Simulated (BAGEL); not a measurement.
# HF/3-21G (density fitting with qzvpp-jkfit) run of GaH2ClO2 (SMILES [OH][Ga]([OH])[Cl])

What is the energy change on altering one bond length of GaH2ClO2 at HF/3-21G (density fitting with qzvpp-jkfit)? 

The results are computed with BAGEL 1.2.2.

### Step 1. The structure to begin with

GaH2ClO2: 6 atoms, total charge 0, spin state singlet. SMILES: `[OH][Ga]([OH])[Cl]`. The shape is that of a PBE0-D4/def2-TZVP optimisation. This is one conformer, not always the lowest.

Bond lengths: O1–Ga2 1.772 Å, Ga2–O3 1.766 Å, Ga2–Cl4 2.121 Å, O1–H5 0.960 Å, O3–H6 0.961 Å. Angles: O1–Ga2–O3 119.7°, O1–Ga2–Cl4 121.3°, O3–Ga2–Cl4 119.0°, Ga2–O1–H5 113.7°, Ga2–O3–H6 112.5°.

### Step 2. A single-point energy at HF/3-21G (density fitting with qzvpp-jkfit)

Input file input.json:

```json
{ "bagel": [

{
  "title": "molecule",
  "basis": "3-21g",
  "df_basis": "qzvpp-jkfit",
  "angstrom": true,
  "geometry": [
    { "atom": "O", "xyz": [      -0.318900,       1.428400,      -0.310500 ] },
    { "atom": "Ga", "xyz": [      -0.083500,      -0.317000,      -0.112700 ] },
    { "atom": "O", "xyz": [       1.066000,      -0.913800,       1.087500 ] },
    { "atom": "Cl", "xyz": [      -1.158500,      -1.714500,      -1.292500 ] },
    { "atom": "H", "xyz": [      -0.962300,       1.656200,      -0.985700 ] },
    { "atom": "H", "xyz": [       1.499300,      -0.203200,       1.567700 ] }
  ]
},

{
  "title": "hf"
},

{
  "title": "print",
  "file": "orbitals.molden",
  "orbitals": true
}

]}
```

Run with:

```console
BAGEL_NUM_THREADS=1 BAGEL input.json > input.out
```

What it wrote:

```text
* using 1 threads per process

  ===============================================================
  ===============================================================

  *** Geometry ***

  { "atom" : "O", "xyz" : [     -0.602634,      2.699285,     -0.586760 ] },
  { "atom" : "Ga", "xyz" : [     -0.157792,     -0.599043,     -0.212972 ] },
  { "atom" : "O", "xyz" : [      2.014448,     -1.726832,      2.055077 ] },
  { "atom" : "Cl", "xyz" : [     -2.189248,     -3.239935,     -2.442471 ] },
  { "atom" : "H", "xyz" : [     -1.818483,      3.129764,     -1.862703 ] },
  { "atom" : "H", "xyz" : [      2.833266,     -0.383992,      2.962524 ] },

  Number of auxiliary basis functions:      584

  Since a DF basis is specified, we compute 2- and 3-index integrals:
    o Being stored without compression. Storage requirement is 0.015 GB

  Number of basis functions:       57
  Number of electrons      :       66

    * METHOD: MOLECULE                             0.20

  *** RHF ***

  === Nuclear Repulsion ===
   363.8838082747

      * DIIS with orbital gradients will be used.

  === RHF iteration (3-21g) ===
      0      -2521.12042712          0.03051542           0.07
      1      -2521.26917181          0.01913837           0.07
      2      -2521.34570106          0.00100486           0.08
      3      -2521.34624829          0.00024595           0.06
      4      -2521.34629292          0.00006094           0.06
      5      -2521.34629579          0.00001773           0.06
      6      -2521.34629598          0.00000856           0.06
      7      -2521.34629601          0.00000273           0.06
      8      -2521.34629601          0.00000116           0.06
      9      -2521.34629601          0.00000033           0.06
     10      -2521.34629601          0.00000010           0.06
     11      -2521.34629601          0.00000004           0.06
     12      -2521.34629601          0.00000001           0.06
     13      -2521.34629601          0.00000001           0.06
    * SCF iteration converged.

    * Permanent dipole moment:
           (   -0.035205,    -1.052158,    -0.067869) a.u.

    * METHOD: HF                                   1.03

    * METHOD: PRINT                                0.00

  ===============================================================
```

It took 1.6 s on 1 thread of Intel Xeon 6975P-C (Granite Rapids), shared host; peak memory 0.11 GiB.

### Step 3. The distorted shape, same level

Input file hf.json:

```json
{ "bagel": [

{
  "title": "molecule",
  "basis": "3-21g",
  "df_basis": "qzvpp-jkfit",
  "angstrom": true,
  "geometry": [
    { "atom": "O", "xyz": [      -0.389526,       1.952062,      -0.369845 ] },
    { "atom": "Ga", "xyz": [      -0.083500,      -0.317000,      -0.112700 ] },
    { "atom": "O", "xyz": [       1.066000,      -0.913800,       1.087500 ] },
    { "atom": "Cl", "xyz": [      -1.158500,      -1.714500,      -1.292500 ] },
    { "atom": "H", "xyz": [      -1.032926,       2.179862,      -1.045045 ] },
    { "atom": "H", "xyz": [       1.499300,      -0.203200,       1.567700 ] }
  ]
},

{
  "title": "hf"
},

{
  "title": "print",
  "file": "orbitals.molden",
  "orbitals": true
}

]}
```

Run with:

```console
BAGEL_NUM_THREADS=1 BAGEL hf.json > hf.out
```

What it wrote:

```text
* using 1 threads per process

  ===============================================================
  ===============================================================

  *** Geometry ***

  { "atom" : "O", "xyz" : [     -0.736097,      3.688863,     -0.698906 ] },
  { "atom" : "Ga", "xyz" : [     -0.157792,     -0.599043,     -0.212972 ] },
  { "atom" : "O", "xyz" : [      2.014448,     -1.726832,      2.055077 ] },
  { "atom" : "Cl", "xyz" : [     -2.189248,     -3.239935,     -2.442471 ] },
  { "atom" : "H", "xyz" : [     -1.951947,      4.119342,     -1.974849 ] },
  { "atom" : "H", "xyz" : [      2.833266,     -0.383992,      2.962524 ] },

  Number of auxiliary basis functions:      584

  Since a DF basis is specified, we compute 2- and 3-index integrals:
    o Being stored without compression. Storage requirement is 0.015 GB

  Number of basis functions:       57
  Number of electrons      :       66

    * METHOD: MOLECULE                             0.19

  *** RHF ***

  === Nuclear Repulsion ===
   340.9319283456

      * DIIS with orbital gradients will be used.

  === RHF iteration (3-21g) ===
      0      -2520.98255760          0.03229707           0.07
      1      -2521.12189341          0.02396144           0.06
      2      -2521.25229391          0.00208876           0.06
      3      -2521.25410357          0.00106767           0.06
      4      -2521.25458364          0.00029578           0.06
      5      -2521.25468829          0.00012136           0.06
      6      -2521.25470383          0.00004822           0.06
      7      -2521.25470636          0.00001646           0.06
      8      -2521.25470655          0.00000765           0.06
      9      -2521.25470657          0.00000325           0.06
     10      -2521.25470658          0.00000102           0.06
     11      -2521.25470658          0.00000047           0.06
     12      -2521.25470658          0.00000013           0.06
     13      -2521.25470658          0.00000006           0.06
     14      -2521.25470658          0.00000002           0.06
     15      -2521.25470658          0.00000001           0.06
     16      -2521.25470658          0.00000000           0.06
    * SCF iteration converged.

    * Permanent dipole moment:
           (   -0.177775,    -0.492064,    -0.202421) a.u.

    * METHOD: HF                                   1.21

    * METHOD: PRINT                                0.00

  ===============================================================
```

Run time: 1.7 s. Hardware: 1 thread of Intel Xeon 6975P-C (Granite Rapids), shared host; peak memory 0.11 GiB.

### Step 4. What came out

At HF/3-21G (density fitting with qzvpp-jkfit):

```
                                                          quantity           value
                                         first shape: total energy  -2521.34630 Eh
                                        first shape: dipole moment          2.68 D
                                          first shape: HOMO energy       -12.68 eV
                                          first shape: LUMO energy         2.00 eV
                                        first shape: HOMO–LUMO gap        14.68 eV
                                     distorted shape: total energy  -2521.25471 Eh
                                    distorted shape: dipole moment          1.43 D
                                      distorted shape: HOMO energy       -11.27 eV
                                      distorted shape: LUMO energy         1.00 eV
                                    distorted shape: HOMO–LUMO gap        12.27 eV
energy change with the O1–Ga2 bond stretched from 1.772 to 2.304 Å        2.492 eV
```

What this shows: With the O1–Ga2 bond stretched from 1.772 to 2.304 Å the energy rises by 2.49 eV (240 kJ/mol). The first shape isn't relaxed at this level, so the change isn't measured from a minimum.
